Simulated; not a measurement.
**Zn started in the widest void in zincblende ZnSe, 65 atoms, charge 0**

Aim: the barrier for an atom's jump, from a relaxed start and a climbing-image band; single points by other levels frame it (PBEsol and HSE06).

All numbers are computed with an electronic-structure code (PAW, plane waves).

**1. The system as built**

65 atoms (33 Zn, 32 Se); a = 11.267 Å, b = 11.267 Å, c = 11.267 Å, α = 90.00°, β = 90.00°, γ = 90.00°. All atoms were shaken off their sites by about 0.02 Å along each axis. Defect site 1: (0.500, 0.500, 0.750).

Plan of the steps: (2) PBEsol relaxation at the single k point (¼, ¼, ¼), on 1 × NVIDIA GB300 Max-Q with 8 threads of Arm Neoverse-V2; (3) HSE06 single point at the single k point (¼, ¼, ¼), on 1 × NVIDIA GB300 Max-Q with 8 threads of Arm Neoverse-V2; (4) PBEsol band at the single k point (¼, ¼, ¼), on 1 × NVIDIA GB300 Max-Q with 8 threads of Arm Neoverse-V2; (5) HSE06 single point at the single k point (¼, ¼, ¼), on 1 × NVIDIA GB300 Max-Q with 8 threads of Arm Neoverse-V2.

**2. Relaxing the atoms with PBEsol**

File in.yaml:

```yaml
crystal:
  lattice:
    - [11.266746, 0.000000, 0.000000]
    - [0.000000, 11.266746, 0.000000]
    - [0.000000, 0.000000, 11.266746]
  atoms:
    - { symbol: Zn, position: [0.998582, 0.000498, 0.998793] }
    - { symbol: Zn, position: [0.001202, 0.004695, 0.501300] }
    - { symbol: Zn, position: [0.000970, 0.500799, 0.996202] }
    - { symbol: Zn, position: [0.997552, 0.499166, 0.500944] }
    - { symbol: Zn, position: [0.501027, 0.997980, 0.001234] }
    - { symbol: Zn, position: [0.500797, 0.998008, 0.496753] }
    - { symbol: Zn, position: [0.499300, 0.501341, 0.999702] }
    - { symbol: Zn, position: [0.499009, 0.497195, 0.499408] }
    - { symbol: Zn, position: [0.248825, 0.246949, 0.001192] }
    - { symbol: Zn, position: [0.249013, 0.248671, 0.500737] }
    - { symbol: Zn, position: [0.251469, 0.749627, 0.000182] }
    - { symbol: Zn, position: [0.251473, 0.747648, 0.497100] }
    - { symbol: Zn, position: [0.750710, 0.249413, 0.002732] }
    - { symbol: Zn, position: [0.748408, 0.248532, 0.502272] }
    - { symbol: Zn, position: [0.751468, 0.747962, 0.998574] }
    - { symbol: Zn, position: [0.748891, 0.751183, 0.501839] }
    - { symbol: Zn, position: [0.248223, 0.999931, 0.249541] }
    - { symbol: Zn, position: [0.250227, 0.000911, 0.750322] }
    - { symbol: Zn, position: [0.247748, 0.502209, 0.249097] }
    - { symbol: Zn, position: [0.248111, 0.503340, 0.749716] }
    - { symbol: Zn, position: [0.747315, 0.000289, 0.255208] }
    - { symbol: Zn, position: [0.750292, 0.000421, 0.751512] }
    - { symbol: Zn, position: [0.750091, 0.501058, 0.246944] }
    - { symbol: Zn, position: [0.748379, 0.499948, 0.749855] }
    - { symbol: Zn, position: [0.998422, 0.248335, 0.251397] }
    - { symbol: Zn, position: [0.002615, 0.251974, 0.751884] }
    - { symbol: Zn, position: [0.005578, 0.750974, 0.251332] }
    - { symbol: Zn, position: [0.998365, 0.749223, 0.748393] }
    - { symbol: Zn, position: [0.499406, 0.251142, 0.248870] }
    - { symbol: Zn, position: [0.499158, 0.249500, 0.749261] }
    - { symbol: Zn, position: [0.501147, 0.750400, 0.250709] }
    - { symbol: Zn, position: [0.497817, 0.750284, 0.750354] }
    - { symbol: Zn, position: [0.498470, 0.496674, 0.750952] }
    - { symbol: Se, position: [0.125022, 0.126604, 0.125135] }
    - { symbol: Se, position: [0.127874, 0.126660, 0.622903] }
    - { symbol: Se, position: [0.126322, 0.624484, 0.124981] }
    - { symbol: Se, position: [0.130151, 0.624699, 0.624629] }
    - { symbol: Se, position: [0.624073, 0.123953, 0.124722] }
    - { symbol: Se, position: [0.625698, 0.123972, 0.628426] }
    - { symbol: Se, position: [0.625345, 0.625814, 0.123576] }
    - { symbol: Se, position: [0.624593, 0.627238, 0.626311] }
    - { symbol: Se, position: [0.377094, 0.377304, 0.123681] }
    - { symbol: Se, position: [0.377021, 0.375383, 0.625060] }
    - { symbol: Se, position: [0.374667, 0.876635, 0.123388] }
    - { symbol: Se, position: [0.373920, 0.875500, 0.625076] }
    - { symbol: Se, position: [0.875948, 0.375556, 0.123979] }
    - { symbol: Se, position: [0.877392, 0.374345, 0.624029] }
    - { symbol: Se, position: [0.874671, 0.873918, 0.127621] }
    - { symbol: Se, position: [0.874228, 0.877662, 0.626985] }
    - { symbol: Se, position: [0.375735, 0.125431, 0.375195] }
    - { symbol: Se, position: [0.374976, 0.126416, 0.874139] }
    - { symbol: Se, position: [0.376123, 0.624398, 0.373467] }
    - { symbol: Se, position: [0.372621, 0.620785, 0.875779] }
    - { symbol: Se, position: [0.873239, 0.122957, 0.379512] }
    - { symbol: Se, position: [0.875565, 0.124115, 0.873946] }
    - { symbol: Se, position: [0.875387, 0.622932, 0.378011] }
    - { symbol: Se, position: [0.873013, 0.626940, 0.873847] }
    - { symbol: Se, position: [0.125182, 0.372864, 0.375834] }
    - { symbol: Se, position: [0.127866, 0.377028, 0.875834] }
    - { symbol: Se, position: [0.123278, 0.872335, 0.378814] }
    - { symbol: Se, position: [0.124801, 0.875052, 0.875626] }
    - { symbol: Se, position: [0.620483, 0.376070, 0.374661] }
    - { symbol: Se, position: [0.626963, 0.373663, 0.874577] }
    - { symbol: Se, position: [0.628237, 0.877228, 0.377104] }
    - { symbol: Se, position: [0.625624, 0.872313, 0.874403] }
  symmetry: { detect: false }
kpoints:
  mp_grid: { grid: [1, 1, 1], shift: [0.25, 0.25, 0.25] }
hamiltonian:
  xc: pbesol
scf:
  occupations: { method: fermi_dirac, width: 0.01 }
relax:
  f_tol: 0.03
  max_steps: 80
  escape_saddle: false
  adjacent_minimum: "off"
output:
  forces: true
  eigenvalues: true
  populations: true
```

The run is started by

```sh
$ dft run in.yaml --threads 8 --pin off --max-ram 118750MiB --runs-dir r --events-out ev --progress --plain --backend cuda --devices 0,
```

Output:

```text
Pseudopotentials: kind: paw
Functional definition: PBEsol
  exchange = pbesol_x
  correlation = pbesol_c
Crystal: 65 atoms, lattice volume = 1430.196 Å³
Basis set: ecut = 420 eV, 28017 PW (Γ), exchange–correlation on 160×160×160 points (8 copies of the dense FFT grid, shifted against one another)
Bands: 545, of which v1, the nominal top of the filled ones, is band 454 counted from 1 (453 counted from 0)
Symmetry: 1 space group operations
k-points: 1
Non-local potential: Zn, projectors of the file, l = 0: 2, l = 1: 2, l = 2: 3, l = 3: 1
Non-local potential: Se, projectors of the file, l = 0: 2, l = 1: 2, l = 2: 3, l = 3: 1
PAW form: soft (Blöchl's): semilocal exchange-correlation on the pseudo side does not see the compensation charge
PAW frozen core: Zn, regenerated for the run's functional, and the local potential with it (the file was generated under x = pbe(κ = 0.804, μ = 0.2195149727645171), c = pbe(β = 0.06672455060314922))
PAW frozen core: Se, regenerated for the run's functional, and the local potential with it (the file was generated under x = pbe(κ = 0.804, μ = 0.2195149727645171), c = pbe(β = 0.06672455060314922))
PAW one-centre angular grid: Zn, 590 points (default); XC on 64 Gauss nodes
PAW one-centre angular grid: Se, 590 points (default); XC on 64 Gauss nodes
Initial density: superposition of atomic densities (neutral atoms: chi_scale 0, normalization atom), corrected by the library's trained network
Initial wavefunctions: pseudopotential atomic-orbital guess
Functional: x = pbesol(κ = 0.804, μ = 0.12345679012345678), c = pbesol(β = 0.046)
SCF iter   1: F=—  HF=-281883.699727 eV  |F-HF|=—  |Δ(HF+E_count)|=         —  Δρ=5.61e-3  dr2=1.02e0  ethr=1.77e-3  ⟨swp⟩=6.0  Hψ=2125  notcnv=0
preconditioner: auto → Resta (q_TF=auto, 2.529 Å⁻¹)  ε∞=5.7  [insulator: Δε(μ)=0.605 eV  Ē_g=10.938 eV  σ=0.010 eV  W_gap=1.00  n_scr=388 (ndim 8)  ℏωp=23.8 eV  f_vac=0.111  D(μ)=0.00/eV (n_scr^D=0)  ε∞_Penn≈5.7]
SCF iter   2: F=—  HF=-281883.475198 eV  |F-HF|=—  |Δ(HF+E_count)|=   2.25e-1  Δρ=2.60e-3  dr2=2.41e-1  ethr=1.13e-4  ⟨swp⟩=3.0  Hψ=894  notcnv=0  defer=86
SCF iter   3: F=—  HF=-281883.425728 eV  |F-HF|=—  |Δ(HF+E_count)|=   4.95e-2  Δρ=1.87e-3  dr2=5.67e-2  ethr=2.65e-5  ⟨swp⟩=3.0  Hψ=760  notcnv=0  defer=86
SCF iter   4: F=—  HF=-281883.404538 eV  |F-HF|=—  |Δ(HF+E_count)|=   2.12e-2  Δρ=6.19e-4  dr2=1.13e-2  ethr=6.25e-6  ⟨swp⟩=4.0  Hψ=730  notcnv=0  defer=86
SCF iter   5: F=—  HF=-281883.404722 eV  |F-HF|=—  |Δ(HF+E_count)|=   1.84e-4  Δρ=2.43e-4  dr2=1.63e-3  ethr=1.25e-6  ⟨swp⟩=2.0  Hψ=812  notcnv=0  defer=86
SCF iter   6: F=—  HF=-281883.404863 eV  |F-HF|=—  |Δ(HF+E_count)|=   1.41e-4  Δρ=1.39e-4  dr2=3.69e-4  ethr=1.80e-7  ⟨swp⟩=2.0  Hψ=772  notcnv=0  defer=86
SCF iter   7: F=—  HF=-281883.404872 eV  |F-HF|=—  |Δ(HF+E_count)|=   9.32e-6  Δρ=9.86e-5  dr2=1.08e-4  ethr=4.06e-8  ⟨swp⟩=3.0  Hψ=754  notcnv=0  defer=86
SCF iter   8: F=-281883.404878 eV  HF=-281883.404871 eV  |F-HF|=6.54e-6  |Δ(HF+E_count)|=   1.11e-6  Δρ=2.55e-5  dr2=1.07e-5  ethr=2.48e-9  ⟨swp⟩=9.0  Hψ=3076  notcnv=0
SCF 1 converged in 8 iterations: F = -281883.404878 eV  dr2 = 1.07e-5
relax step   1: F+E_penalty+E_count = -281883.40487764 eV  Δ(F+E_penalty+E_count) = +0.000e0 eV  max|allowed force component| = 1.215e0 eV/Å  Δτ_max = 0.0000 Å  (8 SCF iters, dr2 threshold 2.25e-5 eV, accepted)
[... 12 lines left out ...]
relax step   2: F+E_penalty+E_count = -281884.19095532 eV  Δ(F+E_penalty+E_count) = -7.861e-1 eV  max|allowed force component| = 5.246e-1 eV/Å  Δτ_max = 0.1183 Å  (7 SCF iters, dr2 threshold 9.22e-5 eV, accepted)
[... 2 lines left out ...]
relax step   3: F+E_penalty+E_count = -281884.40893474 eV  Δ(F+E_penalty+E_count) = -2.180e-1 eV  max|allowed force component| = 1.106e-1 eV/Å  Δτ_max = 0.1524 Å  (7 SCF iters, dr2 threshold 1.72e-5 eV, accepted)
[... 1 line left out ...]
relax step   4: F+E_penalty+E_count = -281884.42666062 eV  Δ(F+E_penalty+E_count) = -1.773e-2 eV  max|allowed force component| = 5.689e-2 eV/Å  Δτ_max = 0.0553 Å  (9 SCF iters, accepted)
[... 10 lines left out ...]
relax step   5: F+E_penalty+E_count = -281884.43130943 eV  Δ(F+E_penalty+E_count) = -4.649e-3 eV  max|allowed force component| = 3.327e-2 eV/Å  Δτ_max = 0.0485 Å  (8 SCF iters, accepted)
[... 9 lines left out ...]
relax step   6: F+E_penalty+E_count = -281884.43252560 eV  Δ(F+E_penalty+E_count) = -1.216e-3 eV  max|allowed force component| = 9.758e-3 eV/Å  Δτ_max = 0.0200 Å  (7 SCF iters, accepted)
SCF converged after 7 iterations
Free energy (F): -281884.432526 eV
Harris-Foulkes:  -281884.432526 eV  (|F-HF|=5.36e-8)
Internal energy: -281884.432526 eV  (E = F + TS)
E sigma→0 (E₀):  -281884.432526 eV
Fermi energy:    8.916228 eV
--- Per-component energies (eV) ---
  E_band       = -12024.952674
  E_kinetic    = 8152.086941
  E_local      = -141012.013287  (includes V_loc(G=0)·N_el)
  E_nonlocal   = 1332.487706
  E_hartree    = 65236.713121
  E_xc         = -7794.602154
  E_vxc        = -4885.978244  (∫ρ·V_xc dr)
  E_paw        = -118861.991858  (= ΣΔE_a)
  E_vpaw       = -6084.938678  (= ΣTr[D̂ρ^β])
  E_aug_tail   = -0.030223  (compensation charges beyond the density's cutoff)
  E_ewald      = -88995.665898
  E_core_change = 58.583126  (= ΣΔE_core)
  E_smearing   = -0.000000  (= −TS)
  E_closure    = 0.000000  (closes the sum)
  Σ components = -281884.432526   (vs F -281884.432526, Δ=0.00e0)
--- Forces (eV/Å), atoms counted from 1 ---
  atom   1  Zn    -0.00034860    -0.00061743    -0.00167083
  atom   2  Zn     0.00061946     0.00077874     0.00362903
  atom   3  Zn    -0.00009658    -0.00201144     0.00363732
  atom   4  Zn     0.00217871     0.00480749    -0.00377028
  atom   5  Zn    -0.00289352    -0.00056129     0.00466143
  atom   6  Zn     0.00306332     0.00191527    -0.00341980
  atom   7  Zn    -0.00385069    -0.00138633     0.00332074
  atom   8  Zn     0.00871885     0.00723226     0.00256412
  atom   9  Zn    -0.00393726    -0.00141426    -0.00233143
  atom  10  Zn     0.00219389     0.00396335     0.00121942
  atom  11  Zn    -0.00862275    -0.00671137    -0.00915987
  atom  12  Zn    -0.00399045    -0.00081952    -0.00250219
  atom  13  Zn    -0.00666289    -0.00802927    -0.00728048
  atom  14  Zn    -0.00241805    -0.00162314    -0.00215650
  atom  15  Zn    -0.00298433    -0.00047711    -0.00148615
  atom  16  Zn    -0.00831868    -0.00814897    -0.00860535
  atom  17  Zn     0.00221531    -0.00014016     0.00130520
  atom  18  Zn    -0.00411564     0.00084164     0.00165865
  atom  19  Zn    -0.00324109     0.00116914     0.00126319
  atom  20  Zn     0.00511404     0.00421080     0.00316760
  atom  21  Zn    -0.00246587    -0.00197869     0.00089993
  atom  22  Zn     0.00468543    -0.00147645    -0.00445000
  atom  23  Zn     0.00439881    -0.00358641    -0.00099308
  atom  24  Zn     0.00201828    -0.00346126    -0.00535226
  atom  25  Zn    -0.00024283     0.00147855    -0.00001843
  atom  26  Zn     0.00104318    -0.00517551     0.00293634
  atom  27  Zn    -0.00213105    -0.00335884    -0.00089267
  atom  28  Zn    -0.00164225     0.00312494    -0.00268022
  atom  29  Zn     0.00212866    -0.00492267     0.00037627
  atom  30  Zn     0.00393423     0.00176222     0.00488505
  atom  31  Zn    -0.00418242     0.00302302    -0.00179964
  atom  32  Zn    -0.00596633     0.00092116    -0.00030752
  atom  33  Zn     0.00641472     0.00294576    -0.00132057
  atom  34  Se     0.00099497     0.00181440     0.00425978
  atom  35  Se    -0.00329713    -0.00304387     0.00102711
  atom  36  Se     0.00095158     0.00280590     0.00108262
  atom  37  Se    -0.00163773     0.00148516    -0.00238967
  atom  38  Se     0.00082981     0.00315272     0.00082222
  atom  39  Se     0.00235402    -0.00009164    -0.00404274
  atom  40  Se     0.00209387     0.00225100    -0.00261040
  atom  41  Se     0.00068868    -0.00270885    -0.00223599
  atom  42  Se     0.00326321     0.00401287    -0.00446347
  atom  43  Se    -0.00747551    -0.00800885    -0.00600681
  atom  44  Se     0.00975823     0.00132910     0.00276629
  atom  45  Se     0.00329715    -0.00681637     0.00434556
  atom  46  Se     0.00141782     0.00792757     0.00162611
  atom  47  Se    -0.00835348     0.00367193     0.00511716
  atom  48  Se     0.00145151    -0.00062129    -0.00027676
  atom  49  Se     0.00186453     0.00382327     0.00881661
  atom  50  Se     0.00007845    -0.00248004    -0.00201429
  atom  51  Se    -0.00147310     0.00019960     0.00161089
  atom  52  Se    -0.00115204     0.00186403    -0.00148625
  atom  53  Se    -0.00485924     0.00538618     0.00207417
  atom  54  Se     0.00385962     0.00150715     0.00137050
  atom  55  Se     0.00191014     0.00279022     0.00142653
  atom  56  Se     0.00073176     0.00278646     0.00202852
  atom  57  Se    -0.00277875     0.00231331     0.00212884
  atom  58  Se    -0.00022793    -0.00081513    -0.00149292
  atom  59  Se    -0.00093235    -0.00300760     0.00343078
  atom  60  Se     0.00375081     0.00388426     0.00032360
  atom  61  Se     0.00255850     0.00070800     0.00181690
  atom  62  Se     0.00032504    -0.00089626     0.00123841
  atom  63  Se     0.00399969    -0.00356839    -0.00063712
  atom  64  Se     0.00349540     0.00199864     0.00185987
  atom  65  Se     0.00189436    -0.00592505     0.00315568
  max |Σ_I F_I| component: 2.66e-6 eV/Å
--- Band table (eV) ---
  k-point 0: bands = [... 442 lower levels ..., "6.1923", "6.2167", "6.2490", "6.2493", "6.2717", "6.2720", "6.4988", "6.4990", "6.5224", "6.8908", "6.8910", "8.5061", "9.3263", "9.6840", "9.8914", "9.8939", "9.9738", "10.2646", "10.2651", "10.3456", "10.3460", "10.3508", "10.4653", "10.4670", ... 79 higher levels ...]
--- Relaxed structure (6 steps of the walk, 6 accepted, 0 SCFs on fresh bases) ---
  F+E_penalty+E_count = -281884.43252560 eV   max|allowed force component| = 9.758e-3 eV/Å
  atoms:
    - { symbol: Zn, position: [1.0001461964070772, 1.8089345692366797e-5, 1.0010158896660413] }
    - { symbol: Zn, position: [0.0020257945494213054, 0.0019336386639846334, 0.5007572187111236] }
[... 4 atoms left out ...]
    - { symbol: Zn, position: [0.49967600389561206, 0.49942893838412644, 0.9959707806565163] }
[... 16 atoms left out ...]
    - { symbol: Zn, position: [0.7455485026098878, 0.4995652547555317, 0.7498726872824547] }
[... 5 atoms left out ...]
    - { symbol: Zn, position: [0.502858739661637, 0.24737374476663743, 0.7530723940211868] }
[... 1 atom left out ...]
    - { symbol: Zn, position: [0.4998196330808903, 0.745694492663777, 0.7496188517555789] }
    - { symbol: Zn, position: [0.5104071468344278, 0.5102989284590096, 0.7606123202116434] }
[... 7 atoms left out ...]
    - { symbol: Se, position: [0.6370022667741047, 0.6369653221528441, 0.6077818490357355] }
[... 1 atom left out ...]
    - { symbol: Se, position: [0.3722968563996277, 0.3722692858768098, 0.6225763997088469] }
[... 9 atoms left out ...]
    - { symbol: Se, position: [0.3579179625080396, 0.6368382782651388, 0.887110679235883] }
[... 9 atoms left out ...]
    - { symbol: Se, position: [0.6369485505195608, 0.35757938956078156, 0.8873141728705625] }
[... 2 atoms left out; the next input holds them all, rounded ...]
--- Löwdin populations: 65 sites ---
  site symbol       q [e]
     0     Zn     10.7637
     1     Zn     10.7622
     2     Zn     10.7629
     3     Zn     10.7637
     4     Zn     10.7629
     5     Zn     10.7638
     6     Zn     10.8059
     7     Zn     10.7826
     8     Zn     10.7635
     9     Zn     10.7755
    10     Zn     10.7914
    11     Zn     10.7635
    12     Zn     10.7913
    13     Zn     10.7635
    14     Zn     10.7644
    15     Zn     10.7913
    16     Zn     10.7622
    17     Zn     10.7637
    18     Zn     10.7638
    19     Zn     10.7825
    20     Zn     10.7636
    21     Zn     10.7629
    22     Zn     10.7630
    23     Zn     10.8067
    24     Zn     10.7622
    25     Zn     10.7638
    26     Zn     10.7637
    27     Zn     10.7630
    28     Zn     10.7638
    29     Zn     10.7826
    30     Zn     10.7630
    31     Zn     10.8061
    32     Zn     11.4932
    33     Se     17.0344
    34     Se     17.0319
    35     Se     17.0300
    36     Se     17.0310
    37     Se     17.0300
    38     Se     17.0310
    39     Se     17.0292
    40     Se     17.0000
    41     Se     17.0286
    42     Se     17.0267
    43     Se     17.0374
    44     Se     17.0286
    45     Se     17.0375
    46     Se     17.0285
    47     Se     17.0325
    48     Se     17.0374
    49     Se     17.0319
    50     Se     17.0310
    51     Se     17.0310
    52     Se     17.0004
    53     Se     17.0344
    54     Se     17.0300
    55     Se     17.0300
    56     Se     17.0291
    57     Se     17.0319
    58     Se     17.0310
    59     Se     17.0344
    60     Se     17.0300
    61     Se     17.0310
    62     Se     17.0000
    63     Se     17.0299
    64     Se     17.0292
  spilling = 0.007586 (of n_electrons = 908.000000)
```

Run time: 10 s. Hardware: 1 × NVIDIA GB300 Max-Q with 8 threads of Arm Neoverse-V2, shared host; peak host memory 2.3 GiB.

Step by step:

| accepted step | energy change (eV) | largest force component (eV/Å) | SCF cycles |
| --- | --- | --- | --- |
| 1 | 0.000 | 1.215 | 8 |
| 2 | -0.786 | 0.525 | 7 |
| 3 | -1.004 | 0.111 | 7 |
| 4 | -1.022 | 0.057 | 9 |
| 5 | -1.026 | 0.033 | 8 |
| 6 | -1.028 | 0.010 | 7 |

Largest shifts, less the median shift:

| atom | shift (Å) | dx | dy | dz |
| --- | --- | --- | --- | --- |
| Se53 | 0.278 | -0.163 | 0.185 | 0.127 |
| Se41 | 0.277 | 0.142 | 0.114 | -0.209 |
| Zn16 | 0.260 | 0.133 | 0.108 | -0.195 |
| Se63 | 0.255 | 0.115 | -0.177 | 0.143 |
| Zn11 | 0.254 | -0.189 | 0.123 | 0.117 |
| Zn33 | 0.235 | 0.137 | 0.158 | 0.109 |
| Zn13 | 0.219 | 0.111 | -0.167 | 0.089 |
| Se64 | 0.091 | -0.056 | 0.011 | -0.071 |

Distances from the placed atom Zn33:

| atom | before (Å) | after (Å) | own shift (Å) |
| --- | --- | --- | --- |
| Se53 | 2.438 | 2.649 | 0.277 |
| Se63 | 2.441 | 2.652 | 0.257 |
| Se41 | 2.481 | 2.653 | 0.274 |
| Zn24 | 2.816 | 2.655 | 0.032 |
| Zn7 | 2.803 | 2.657 | 0.047 |
| Zn32 | 2.857 | 2.658 | 0.057 |
| Se43 | 2.398 | 2.694 | 0.070 |
| Zn30 | 2.785 | 2.965 | 0.064 |

Spacing of the frontier levels at the single k point (¼, ¼, ¼): 0.82 eV (8.506 to 9.326 eV).

(Part 1 of 2 ends here.)
